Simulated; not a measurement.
**Na₂Te: a line through an energy map**

One line of a two-coordinate grid on Na2Te (Fm-3m, No. 225; 3 atoms in the cell): amplitude of mode 4 (136 cm⁻¹) is varied, at amplitude of mode 5 (136 cm⁻¹) = −0.053 Å.

Program: an electronic-structure code. Level of theory: DFT PBEsol, scalar-relativistic, plane waves, PAW. These are calculated values, not measurements.

### Step 1. The starting structure

The structure is cubic, space group Fm-3m (No. 225). Conventional cell: a = 7.249 Å, b = 7.249 Å, c = 7.249 Å, α = 90.00°, β = 90.00°, γ = 90.00°. Na (site symmetry -43m) has 4 Te at 3.14 Å as nearest neighbours. Te (site symmetry m-3m) is surrounded by 8 Na at 3.14 Å.

As a file:

```
Na Te
1.0
     0.00000    3.62426    3.62426
     3.62426    0.00000    3.62426
     3.62426    3.62426    0.00000
Na Te
2 1
Direct
  0.25000 0.25000 0.25000
  0.75000 0.75000 0.75000
  0.00000 0.00000 0.00000
```

This cell was relaxed beforehand with the same method: volume 31.74 Å³/atom, gap on the mesh 2.02 eV.

### Step 2. What is varied

The energy is mapped over two normal modes frozen in (zone-centre modes of the cell shown).

- amplitude of mode 4 (136 cm⁻¹), largest displacement: 11 values from −0.265 to 0.265 Å
- amplitude of mode 5 (136 cm⁻¹), largest displacement: 11 values from −0.265 to 0.265 Å

Nothing else is relaxed (the cell and all other modes fixed). Energies count from the relaxed high-symmetry cell. Points are written as (first, second).

The modes come from a phonon run on the reference cell, made beforehand.

The patterns, per unit of each coordinate (Å):

| atom | x1 | y1 | z1 | x2 | y2 | z2 |
| --- | --- | --- | --- | --- | --- | --- |
| Na1 | 1.000 | 0.000 | 0.000 | 0.000 | 1.000 | 0.000 |
| Na2 | 1.000 | 0.000 | 0.000 | 0.000 | 1.000 | 0.000 |
| Te3 | -0.360 | 0.000 | 0.000 | 0.000 | -0.360 | 0.000 |

### Step 3. Grid point (−0.265 Å, −0.053 Å)

Contents of input.yaml:

```yaml
crystal:
  lattice:
    - [0.0, 3.6242597381, 3.6242597381]
    - [3.6242597381, 0.0, 3.6242597381]
    - [3.6242597381, 3.6242597381, 0.0]
  atoms:
    - { symbol: Na, position: [0.2792473519, 0.2207526481, 0.2061289721] }
    - { symbol: Na, position: [0.7792473519, 0.7207526481, 0.7061289721] }
    - { symbol: Te, position: [-0.0105390262, 0.0105390262, 0.0158085393] }
basis:
  ecutwfc: 340.0
kpoints:
  mp_grid: { grid: [8, 8, 8] }
hamiltonian:
  xc: pbesol
scf:
  occupations: { method: gaussian, width: 0.05 }
output:
  forces: true
  stress: true
  eigenvalues: true
```

On the command line:

```console
dft run input.yaml --threads 1 --pin off --max-ram 2048MiB --backend cpu --events-out ev --progress --plain --runs-dir out
```

Further runs follow: the other points of the line.

What does the calculation give? Wanted: for each run, amplitude of mode 4; energy; slope; pressure; largest force on an atom.

**Answer**, as computed:

| amplitude of mode 4 (136 cm⁻¹), largest displacement (Å) | step | energy (meV) | slope (meV per Å) | pressure (GPa) | largest force on an atom (eV/Å) |
| --- | --- | --- | --- | --- | --- |
| −0.265 | 3 | 156 | −1119 | 0.84 | 0.85 |
| −0.212 | 4 | 103 | −905 | 0.55 | 0.69 |
| −0.159 | 5 | 61 | −684 | 0.32 | 0.54 |
| −0.106 | 6 | 30 | −458 | 0.15 | 0.38 |
| −0.053 | 7 | 12 | −230 | 0.05 | 0.24 |
| 0.000 | – | 6 | 0 | 0.02 | 0.17 |
| 0.053 | – | 12 | 230 | 0.05 | 0.24 |
| 0.106 | – | 30 | 458 | 0.15 | 0.38 |
| 0.159 | – | 61 | 684 | 0.32 | 0.54 |
| 0.212 | – | 103 | 905 | 0.55 | 0.69 |
| 0.265 | – | 156 | 1119 | 0.84 | 0.85 |

Energies count from the relaxed high-symmetry cell. Rows without a step come from runs not printed here or follow by symmetry. Slopes come from the forces and the stress, not from differences of energies.

Along the line the energy is lowest at 0.000 Å, 6 meV from the zero. The highest point, at −0.265 Å, lies 150 meV above the lowest. This is one cut through a surface in two coordinates; the map's lowest point lies off it. The cutoff or the k-mesh is coarse on purpose, so the map is rough. Spin-orbit coupling is left out, which matters for the bands of Te. The settings are coarse, so take the values as rough.

Timing: 7 timed runs behind this (inputs of 3 atoms) took 8.1 s to 3.6 min of wall time each (median 14 s), on one thread of Intel Xeon Platinum 8375C (Ice Lake). Of these: PBEsol cell relaxation, 8.1 s; PBEsol single point (5 runs), 8.7 to 15 s each. The times give a sense of scale, and aren't a controlled comparison. The hosts were shared, so the times are rough. The program was a development build.
